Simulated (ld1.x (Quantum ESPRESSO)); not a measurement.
# Cr: a TM potential and its near relatives

Aim: generate and test one potential in full, then change a few of its settings and see what happens to hardness, ghosts and transferability.

Program: ld1.x (Quantum ESPRESSO) 7.5. Reference atom: PBE, fully relativistic, spherical and spin-unpolarised. All values are calculated.

1 further run of the same task is left out (set aside as unsound or not needed).

### Step 1. Settings

The settings as typed:

| Quantity | Value |
| --- | --- |
| element | chromium (Cr, Z = 24) |
| type | norm-conserving Troullier–Martins (Kleinman–Bylander form) |
| frozen core | [Ar] |
| valence charge | 6 |
| reference configuration | 3d5 4s0 4p1 |
| partial waves | 4s (bound, empty): rc 2.15 bohr; 4p (bound): rc 3.60 bohr; 3d (bound): rc 1.05 bohr |
| local potential | the d channel |
| core correction | Bessel-smoothed model core inside 0.65 bohr |

An earlier all-electron run gives the scale for the radii.

All-electron outer shells of the reference configuration (PBE, scalar-relativistic, ld1.x):

```json
{"shell": "3s", "level (eV)": "-75.39", "outermost node (bohr)": "0.36", "outermost maximum (bohr)": "0.78"}
{"shell": "3p", "level (eV)": "-46.86", "outermost node (bohr)": "0.33", "outermost maximum (bohr)": "0.80"}
{"shell": "4s", "level (eV)": "-4.95", "outermost node (bohr)": "1.12", "outermost maximum (bohr)": "2.68"}
{"shell": "3d", "level (eV)": "-4.27", "outermost node (bohr)": "–", "outermost maximum (bohr)": "0.84"}
{"shell": "4p", "level (eV)": "-1.73", "outermost node (bohr)": "1.24", "outermost maximum (bohr)": "3.80"}
```

### Step 2. The first potential

Input file Cr.in:

```
 &input
   title='Cr', zed=24., rel=2, dft='PBE', iswitch=3,
   config='[Ar] 3d5 4s0 4p1', rel_dist='average',
   nld=5, rlderiv=3.90, eminld=-2.0, emaxld=5.0, deld=0.02
 /
 &inputp
   pseudotype=2, tm=.true., lloc=2,
   nlcc=.true., new_core_ps=.true., rcore=0.65,
   file_pseudopw='Cr.UPF', file_wfcaegen='ae.wfc', file_wfcncgen='nc.wfc', file_beta='beta', file_chi='chi'
 /
3
4S  1  0   0.00   0.00  2.15  2.15  0.0
4P  2  1   1.00   0.00  3.60  3.60  0.0
3D  3  2   5.00   0.00  1.05  1.05  0.0
 &test
   configts(1)='3d5 4s0 4p1'
 /
```

Started as:

```
ld1.x < Cr.in > Cr.out
```

What the program wrote to Cr.out (without the banner and most projector matrices):

```text
     Program LD1 v.7.5
     --------------------------- All-electron run ----------------------------

     Cr
     dirac relativistic calculation

     atomic number is 24.00
     dft =PBE   lsd =0 sic =0 latt =0  beta=0.20 tr2=1.0E-14
     Exchange-correlation= PBE
                           (   1   4   3   4   0   0   0)
     mesh =1183 r(mesh) =  99.18097 a.u. xmin = -7.00 dx = 0.01250
     1 Ry =  13.60569312 eV, c = 137.03599908

     n l j   nl                  e(Ry)          e(Ha)          e(eV)
     Spin orbit split results
     1 0 0.5 1S 1( 2.00)      -432.2640      -216.1320     -5881.2512
     2 0 0.5 2S 1( 2.00)       -49.1157       -24.5578      -668.2525
     2 1 0.5 2P 1( 2.00)       -41.7179       -20.8590      -567.6012
     2 1 1.5 2P 1( 4.00)       -41.0822       -20.5411      -558.9518
     3 0 0.5 3S 1( 2.00)        -5.5397        -2.7699       -75.3716
     3 1 0.5 3P 1( 2.00)        -3.4929        -1.7465       -47.5240
     3 1 1.5 3P 1( 4.00)        -3.4184        -1.7092       -46.5099
     3 2 1.5 3D 1( 2.00)        -0.3174        -0.1587        -4.3187
     3 2 2.5 3D 1( 3.00)        -0.3116        -0.1558        -4.2399
     4 0 0.5 4S 1( 0.00)        -0.3637        -0.1818        -4.9481
     4 1 0.5 4P 1( 0.33)        -0.1284        -0.0642        -1.7465
     4 1 1.5 4P 1( 0.67)        -0.1262        -0.0631        -1.7169
     Averaged results
     1 0     1S 1( 2.00)      -432.2640      -216.1320     -5881.2512
     2 0     2S 1( 2.00)       -49.1157       -24.5578      -668.2525
     2 1     2P 1( 6.00)       -41.2941       -20.6471      -561.8350
     3 0     3S 1( 2.00)        -5.5397        -2.7699       -75.3716
     3 1     3P 1( 6.00)        -3.4433        -1.7216       -46.8479
     3 2     3D 1( 5.00)        -0.3139        -0.1570        -4.2714
     4 0     4S 1( 0.00)        -0.3637        -0.1818        -4.9481
     4 1     4P 1( 1.00)        -0.1269        -0.0635        -1.7268

     final scf error:  1.0E-14 reached in  27 iterations

     Etot =   -2100.859790 Ry,   -1050.429895 Ha,  -28583.653596 eV

     Ekin =    2125.516601 Ry,    1062.758300 Ha,   28919.126596 eV
     Encl =   -5014.879030 Ry,   -2507.439515 Ha,  -68230.905126 eV
     Eh   =     885.712799 Ry,     442.856399 Ha,   12050.736536 eV
     Exc  =     -97.210160 Ry,     -48.605080 Ha,   -1322.611601 eV

     normalization and overlap integrals

     s(1S/1S) =  1.000000  <r> =   0.0636  <r2> =    0.0054  r(max) =   0.0417
     s(2S/2S) =  1.000000  <r> =   0.2929  <r2> =    0.1014  r(max) =   0.2428
     s(2P/2P) =  1.000000  <r> =   0.2579  <r2> =    0.0820  r(max) =   0.1963
     s(2P/2P) =  1.000000  <r> =   0.2607  <r2> =    0.0837  r(max) =   0.1988
     s(3S/3S) =  1.000000  <r> =   0.9025  <r2> =    0.9414  r(max) =   0.7764
     s(3P/3P) =  1.000000  <r> =   0.9607  <r2> =    1.0912  r(max) =   0.7961
     s(3P/3P) =  1.000000  <r> =   0.9698  <r2> =    1.1121  r(max) =   0.7961
     s(3D/3D) =  1.000000  <r> =   1.4632  <r2> =    3.0250  r(max) =   0.8369
     s(3D/3D) =  1.000000  <r> =   1.4730  <r2> =    3.0700  r(max) =   0.8474
     s(4S/4S) =  1.000000  <r> =   3.3460  <r2> =   13.0390  r(max) =   2.6763
     s(4P/4P) =  1.000000  <r> =   4.8632  <r2> =   28.1407  r(max) =   3.7507
     s(4P/4P) =  1.000000  <r> =   4.9087  <r2> =   28.6579  r(max) =   3.7979

     ------------------------ End of All-electron run ------------------------

     --------------------- Generating NC pseudopotential ---------------------

      Generating local pot.: lloc=2, j= 1.50, matching radius rcloc =   1.0500

      Generating local pot.: lloc=2, j= 2.50, matching radius rcloc =   1.0500

      Computing core charge for nlcc:

       r > 0.65 : true rho core
      Core charge pseudized with two Bessel functions
      Integrated core pseudo-charge :   9.09

     Fully relativistic calculation: |psi|^2

     Wfc 4S LC norm =  0.99997600 SC norm =  0.00002309 missing  0.00000092

     Wfc 4P LC norm =  0.99998898 SC norm =  0.00001094 missing  0.00000007

     Wfc 4P LC norm =  0.99998919 SC norm =  0.00000890 missing  0.00000192

      Wfc   4S  rcut= 2.164  Using Troullier-Martins method

      Wfc   4P  rcut= 3.568  Using Troullier-Martins method

      Wfc   4P  rcut= 3.568  Using Troullier-Martins method

     ------------------- End of pseudopotential generation -------------------

     [... the all-electron block is printed once more ...]


     Computing logarithmic derivative in   3.91853
     Computing logarithmic derivative in   3.91853
     Computing the partial wave expansion
     R is outside the sphere for l=    0 j= 0.50
     R is outside the sphere for l=    1 j= 0.50
     R is outside the sphere for l=    1 j= 1.50
       no projector for channel:   2
       no projector for channel:   2

     ---------------------- Testing the pseudopotential ----------------------

     Cr
     dirac relativistic calculation

     atomic number is 24.00   valence charge is  6.00
     dft =PBE   lsd =0 sic =0 latt =0  beta=0.20 tr2=1.0E-14
     mesh =1183 r(mesh) =  99.18097 xmin = -7.00 dx = 0.01250

     n l  j  nl             e AE (Ry)       e PS (Ry)    De AE-PS (Ry)
     3 2 1.5 3D   1( 2.00)       -0.31742       -0.31391       -0.00351
     3 2 2.5 3D   1( 3.00)       -0.31163       -0.31391        0.00228
     1 0 0.5 4S   1( 0.00)       -0.36368       -0.36368        0.00000
     2 1 0.5 4P   1( 0.33)       -0.12837       -0.12837       -0.00000
     2 1 1.5 4P   1( 0.67)       -0.12619       -0.12619        0.00000

     eps = 1.6E-15  iter = 13

     Etot =   -2100.859790 Ry,   -1050.429895 Ha,  -28583.653596 eV
     Etotps =   -34.697386 Ry,     -17.348693 Ha,    -472.081989 eV

     Ekin =      44.834048 Ry,      22.417024 Ha,     609.998300 eV
     Encl =     -75.860457 Ry,     -37.930228 Ha,   -1032.134094 eV
     Ehrt =      18.904328 Ry,       9.452164 Ha,     257.206484 eV
     Ecxc =     -22.669582 Ry,     -11.334791 Ha,    -308.435372 eV
     (Ecc =     -14.646281 Ry,      -7.323140 Ha,    -199.272801 eV)
     Epseu=       0.094276 Ry,       0.047138 Ha,       1.282694 eV

     ---------------------- End of pseudopotential test ----------------------
```

Wall time 2.8 s (1 thread, shared host). (Generation and the later configuration tests together.)

### Step 3. Configuration tests

Input file Cr.test.in:

```
 &input
   title='Cr', zed=24., rel=2, dft='PBE', iswitch=2,
   config='[Ar] 3d5 4s0 4p1', rel_dist='average'
 /
 &test
   file_pseudo='Cr.UPF', nconf=8,
   configts(1)='3d5 4s0 4p1',
   configts(2)='3d5 4s1 4p0',
   configts(3)='3d5 4s0 4p0',
   configts(4)='3d4 4s0 4p0',
   configts(5)='3d4 4s1 4p1',
   configts(6)='3d3 4s0 4p0',
   configts(7)='3d4 4s1 4p0',
   configts(8)='3d4 4s2 4p0'
 /
```

Started as:

```
ld1.x < Cr.test.in > Cr.test.out
```

Cr.test.out, the pseudopotential blocks, each with the warnings that came before it:

```text
     ---------------------- Testing the pseudopotential ----------------------

     Cr
     dirac relativistic calculation

     atomic number is 24.00   valence charge is  6.00
     dft =PBE   lsd =0 sic =0 latt =0  beta=0.20 tr2=1.0E-14
     mesh =1183 r(mesh) =  99.18097 xmin = -7.00 dx = 0.01250

     n l  j  nl             e AE (Ry)       e PS (Ry)    De AE-PS (Ry)
     3 2 1.5 3D   1( 2.00)       -0.31742       -0.31391       -0.00351
     3 2 2.5 3D   1( 3.00)       -0.31163       -0.31391        0.00228
     1 0 0.5 4S   1( 0.00)       -0.36368       -0.36368        0.00000
     2 1 0.5 4P   1( 0.33)       -0.12837       -0.12837       -0.00000
     2 1 1.5 4P   1( 0.67)       -0.12619       -0.12619        0.00000

     eps = 2.9E-15  iter = 13

     Etot =   -2100.859791 Ry,   -1050.429896 Ha,  -28583.653614 eV
     Etotps =   -34.697387 Ry,     -17.348693 Ha,    -472.081993 eV

     Ekin =      44.834047 Ry,      22.417024 Ha,     609.998291 eV
     Encl =     -75.860457 Ry,     -37.930228 Ha,   -1032.134091 eV
     Ehrt =      18.904328 Ry,       9.452164 Ha,     257.206485 eV
     Ecxc =     -22.669582 Ry,     -11.334791 Ha,    -308.435372 eV
     (Ecc =     -14.646281 Ry,      -7.323140 Ha,    -199.272801 eV)
     Epseu=       0.094276 Ry,       0.047138 Ha,       1.282695 eV

     ---------------------- End of pseudopotential test ----------------------

     ---------------------- Testing the pseudopotential ----------------------

     Cr
     [...]
     n l  j  nl             e AE (Ry)       e PS (Ry)    De AE-PS (Ry)
     3 2 1.5 3D   1( 2.00)       -0.21757       -0.21533       -0.00224
     3 2 2.5 3D   1( 3.00)       -0.21189       -0.21533        0.00344
     1 0 0.5 4S   1( 1.00)       -0.29448       -0.29347       -0.00101
     2 1 0.5 4P   1( 0.00)       -0.07388       -0.07343       -0.00045
     2 1 1.5 4P   1( 0.00)       -0.07206       -0.07163       -0.00043

     eps = 5.8E-15  iter = 14

     Etot =   -2101.089167 Ry,   -1050.544584 Ha,  -28586.774433 eV
     Etotps =   -34.926490 Ry,     -17.463245 Ha,    -475.199098 eV
     dEtot_ae =      -0.229376 Ry
     dEtot_ps =      -0.229103 Ry,   Delta E=      -0.000273 Ry

     [...]
     ---------------------- End of pseudopotential test ----------------------

     ---------------------- Testing the pseudopotential ----------------------

     Cr
     [...]
     n l  j  nl             e AE (Ry)       e PS (Ry)    De AE-PS (Ry)
     3 2 1.5 3D   1( 2.00)       -0.72932       -0.72343       -0.00589  !
     3 2 2.5 3D   1( 3.00)       -0.72344       -0.72343       -0.00001
     1 0 0.5 4S   1( 0.00)       -0.73140       -0.73336        0.00196
     2 1 0.5 4P   1( 0.00)       -0.44352       -0.44524        0.00172
     2 1 1.5 4P   1( 0.00)       -0.43976       -0.44149        0.00173

     eps = 1.2E-15  iter = 10

     Etot =   -2100.581951 Ry,   -1050.290975 Ha,  -28579.873403 eV
     Etotps =   -34.419022 Ry,     -17.209511 Ha,    -468.294655 eV
     dEtot_ae =       0.277840 Ry
     dEtot_ps =       0.278364 Ry,   Delta E=      -0.000524 Ry

     [...]
     ---------------------- End of pseudopotential test ----------------------

     Warning: n=1, l=0 expected 0 nodes, found 1
     Warning: n=2, l=1 expected 0 nodes, found 1
     ---------------------- Testing the pseudopotential ----------------------

     Cr
     [...]
     n l  j  nl             e AE (Ry)       e PS (Ry)    De AE-PS (Ry)
     3 2 1.5 3D   1( 1.60)       -1.68405       -1.70202        0.01797  !
     3 2 2.5 3D   1( 2.40)       -1.67709       -1.70202        0.02493  !
     1 0 0.5 4S   1( 0.00)       -1.36999       -1.36999        0.00000
     2 1 0.5 4P   1( 0.00)       -0.99319       -0.99319        0.00000
     2 1 1.5 4P   1( 0.00)       -0.98641       -0.98641        0.00000

     eps = 2.5E-15  iter = 13

     Etot =   -2099.402119 Ry,   -1049.701059 Ha,  -28563.820971 eV
     Etotps =   -33.233127 Ry,     -16.616563 Ha,    -452.159724 eV
     dEtot_ae =       1.457672 Ry
     dEtot_ps =       1.464260 Ry,   Delta E=      -0.006587 Ry

     [...]
     ---------------------- End of pseudopotential test ----------------------

     BEWARE! Errors in PS-KS equations
     Warning: n=3, l=2 expected 0 nodes, found 1
     ---------------------- Testing the pseudopotential ----------------------

     Cr
     [...]
     n l  j  nl             e AE (Ry)       e PS (Ry)    De AE-PS (Ry)
     3 2 1.5 3D   1( 1.60)       -0.55095       -0.00000       -0.55095  !
     3 2 2.5 3D   1( 2.40)       -0.54429       -0.00000       -0.54429  !
     1 0 0.5 4S   1( 1.00)       -0.42765       -0.02303       -0.40463  !
     2 1 0.5 4P   1( 0.33)       -0.15720       -0.00007       -0.15714  !
     2 1 1.5 4P   1( 0.67)       -0.15420       -0.00006       -0.15414  !

     eps = 3.6E-15  iter = 99

     Etot =   -2100.831507 Ry,   -1050.415753 Ha,  -28583.268786 eV
     Etotps =   -19.579151 Ry,      -9.789575 Ha,    -266.387914 eV
     dEtot_ae =       0.028284 Ry
     dEtot_ps =      15.118236 Ry,   Delta E=     -15.089952 Ry

     [...]
     ---------------------- End of pseudopotential test ----------------------

     ---------------------- Testing the pseudopotential ----------------------

     Cr
     [...]
     n l  j  nl             e AE (Ry)       e PS (Ry)    De AE-PS (Ry)
     3 2 1.5 3D   1( 1.20)       -2.88011       -2.97746        0.09734  !
     3 2 2.5 3D   1( 1.80)       -2.87201       -2.97746        0.10545  !
     1 0 0.5 4S   1( 0.00)       -2.13068       -2.13068        0.00000
     2 1 0.5 4P   1( 0.00)       -1.67174       -1.67174        0.00000
     2 1 1.5 4P   1( 0.00)       -1.66157       -1.66157        0.00000

     eps = 2.2E-15  iter =  9

     Etot =   -2097.142176 Ry,   -1048.571088 Ha,  -28533.072880 eV
     Etotps =   -30.916124 Ry,     -15.458062 Ha,    -420.635300 eV
     dEtot_ae =       3.717615 Ry
     dEtot_ps =       3.781262 Ry,   Delta E=      -0.063647 Ry

     [...]
     ---------------------- End of pseudopotential test ----------------------

     BEWARE! Errors in PS-KS equations
     ---------------------- Testing the pseudopotential ----------------------

     Cr
     [...]
     n l  j  nl             e AE (Ry)       e PS (Ry)    De AE-PS (Ry)
     3 2 1.5 3D   1( 1.60)       -1.01869       -1.70202        0.68332  !
     3 2 2.5 3D   1( 2.40)       -1.01196       -1.70202        0.69006  !
     1 0 0.5 4S   1( 1.00)       -0.83814       -0.91422        0.07608  !
     2 1 0.5 4P   1( 0.00)       -0.51953       -0.51953        0.00000
     2 1 1.5 4P   1( 0.00)       -0.51492       -0.51492        0.00000

     eps = 8.4E-15  iter =104

     Etot =   -2100.502130 Ry,   -1050.251065 Ha,  -28578.787385 eV
     Etotps =   -34.147344 Ry,     -17.073672 Ha,    -464.598288 eV
     dEtot_ae =       0.357661 Ry
     dEtot_ps =       0.550042 Ry,   Delta E=      -0.192381 Ry

     [...]
     ---------------------- End of pseudopotential test ----------------------

     ---------------------- Testing the pseudopotential ----------------------

     Cr
     [...]
     n l  j  nl             e AE (Ry)       e PS (Ry)    De AE-PS (Ry)
     3 2 1.5 3D   1( 1.60)       -0.44460       -0.46053        0.01592  !
     3 2 2.5 3D   1( 2.40)       -0.43804       -0.46053        0.02249  !
     1 0 0.5 4S   1( 2.00)       -0.36099       -0.35606       -0.00493
     2 1 0.5 4P   1( 0.00)       -0.10541       -0.10216       -0.00325
     2 1 1.5 4P   1( 0.00)       -0.10282       -0.09957       -0.00325

     eps = 3.7E-15  iter = 11

     Etot =   -2101.096508 Ry,   -1050.548254 Ha,  -28586.874316 eV
     Etotps =   -34.922050 Ry,     -17.461025 Ha,    -475.138691 eV
     dEtot_ae =      -0.236717 Ry
     dEtot_ps =      -0.224663 Ry,   Delta E=      -0.012054 Ry

     [...]
     ---------------------- End of pseudopotential test ----------------------
```

2 tests gave no usable energy difference (3d4 4s1 4p1; 3d4 4s1 4p0).

Energies count from the reference configuration 3d5 4s0 4p1; the error is all-electron less pseudo. A star marks tests that logged a warning.

```csv
valence configuration,charge,ΔE all-electron (eV),error AE − PS (meV)
3d5 4s1 4p0,0,-3.121,-3.7
3d5 4s0 4p0,+1,3.780,-7.1
3d4 4s0 4p0 *,+2,19.833,-90
3d3 4s0 4p0,+3,50.581,-866
3d4 4s2 4p0,0,-3.221,-164
```

### Step 4. Scattering by logarithmic derivatives

Taken from the files of the generation run. The phase is arctan(r·u′/u) with u = r·R, unwrapped, with energies in Ry. A pole is an energy at which the radial function vanishes at the test radius. The pseudo phase is shifted by a multiple of π to meet the all-electron one at the reference energy. Levels narrower than the energy grid can be missing from the poles. The last column is the largest difference on the grid between −1 and +1 Ry.

| channel | radius (bohr) | reference (Ry) | poles AE | poles PS | window around the reference with phases within 0.05 rad (Ry) | largest difference near zero (rad) |
| --- | --- | --- | --- | --- | --- | --- |
| s | 3.92 | -0.36 | 0.07, 3.26 | 0.06, 1.19, 3.78 | below 0.6 | 0.576 |
| p1/2 | 3.92 | -0.13 | 0.61, 3.88 | 0.59, 2.92 | below 1.2 | 0.017 |
| p3/2 | 3.92 | -0.13 | 0.63, 3.90 | 0.60, 2.91 | below 1.2 | 0.017 |
| d3/2 | 3.92 | -0.32 | -0.28, 1.66, 4.97 | -0.28, 1.67 | not even at the reference energy | 0.106 |
| d5/2 | 3.92 | -0.31 | -0.27, 1.67, 4.97 | -0.28, 1.67 | not even at the reference energy | 0.078 |

Phases (rad) along the scan:

```csv
E (Ry),s AE,s PS,p3/2 AE,p3/2 PS
-2.00,1.364,1.364,1.376,1.375
-1.52,1.318,1.317,1.340,1.340
-1.04,1.212,1.211,1.275,1.274
-0.56,0.519,0.517,1.096,1.095
-0.08,-1.474,-1.477,-0.349,-0.349
0.40,-1.701,-1.721,-1.465,-1.471
0.88,-1.898,-2.473,-1.652,-1.669
1.36,-2.735,-4.877,-1.808,-1.897
1.84,-4.311,-5.840,-2.295,-3.722
2.32,-4.567,-7.509,-4.176,-4.553
2.80,-4.659,-7.723,-4.536,-4.691
3.28,-4.715,-7.803,-4.641,-4.778
3.76,-4.761,-7.852,-4.699,-4.902
4.24,-4.814,-7.893,-4.743,-5.503
4.72,-4.901,-7.938,-4.789,-7.500
```

### Step 5. Plane-wave convergence, by spherical Bessel functions

This step uses the generator's waves and projectors in a separate script. Basis: spherical Bessel functions vanishing at 20 bohr, q² up to the cutoff; potential fixed at the reference.

All-electron valence levels (Ry): 4s -0.3637, 4p1/2 -0.1284, 4p3/2 -0.1262, 3d3/2 -0.3174, 3d5/2 -0.3116. The lowest levels of each channel (Ry) by cutoff; the last column sums, over occupied levels, occupation times the distance from the level at 400 Ry. A positive value at high cutoff is not a bound level.

```csv
cutoff (Ry),s #1,s #2,p1/2 #1,p1/2 #2,p3/2 #1,p3/2 #2,d3/2 #1,d5/2 #1,f #1,Σ f·Δε (mRy)
8,-4.7255,-0.3590,-0.1283,0.0190,-0.1262,0.0196,0.0160,0.0160,0.0813,1649.7
21,-16.8153,-0.3635,-1.9038,-0.1283,-2.0002,-0.1262,0.0128,0.0128,0.0813,1633.5
45,-23.4210,-0.3637,-7.4867,-0.1283,-7.5859,-0.1262,-0.0024,-0.0024,0.0813,1557.4
70,-25.2625,-0.3637,-9.7555,-0.1283,-9.8517,-0.1262,-0.1133,-0.1133,0.0813,1003.1
120,-25.6549,-0.3637,-10.7623,-0.1283,-10.8551,-0.1262,-0.2924,-0.2924,0.0813,107.4
160,-25.6595,-0.3637,-10.8018,-0.1283,-10.8941,-0.1262,-0.3129,-0.3129,0.0813,5.1
180,-25.6603,-0.3637,-10.8022,-0.1283,-10.8946,-0.1262,-0.3137,-0.3137,0.0813,0.9
230,-25.6628,-0.3637,-10.8029,-0.1283,-10.8953,-0.1262,-0.3138,-0.3138,0.0813,0.5
400,-25.6637,-0.3637,-10.8039,-0.1283,-10.8963,-0.1262,-0.3139,-0.3139,0.0813,0.0
```

The sum stays within 10 mRy from 160 Ry and within 1 mRy from 180 Ry. The sum leaves out empty levels, which can need more. Ghost test: ghost states, bound below the all-electron valence or empty levels of the same l: s at -349.2 eV, p3/2 at -148.3 eV, p1/2 at -147.0 eV.

(Part 1 of 2 ends here.)
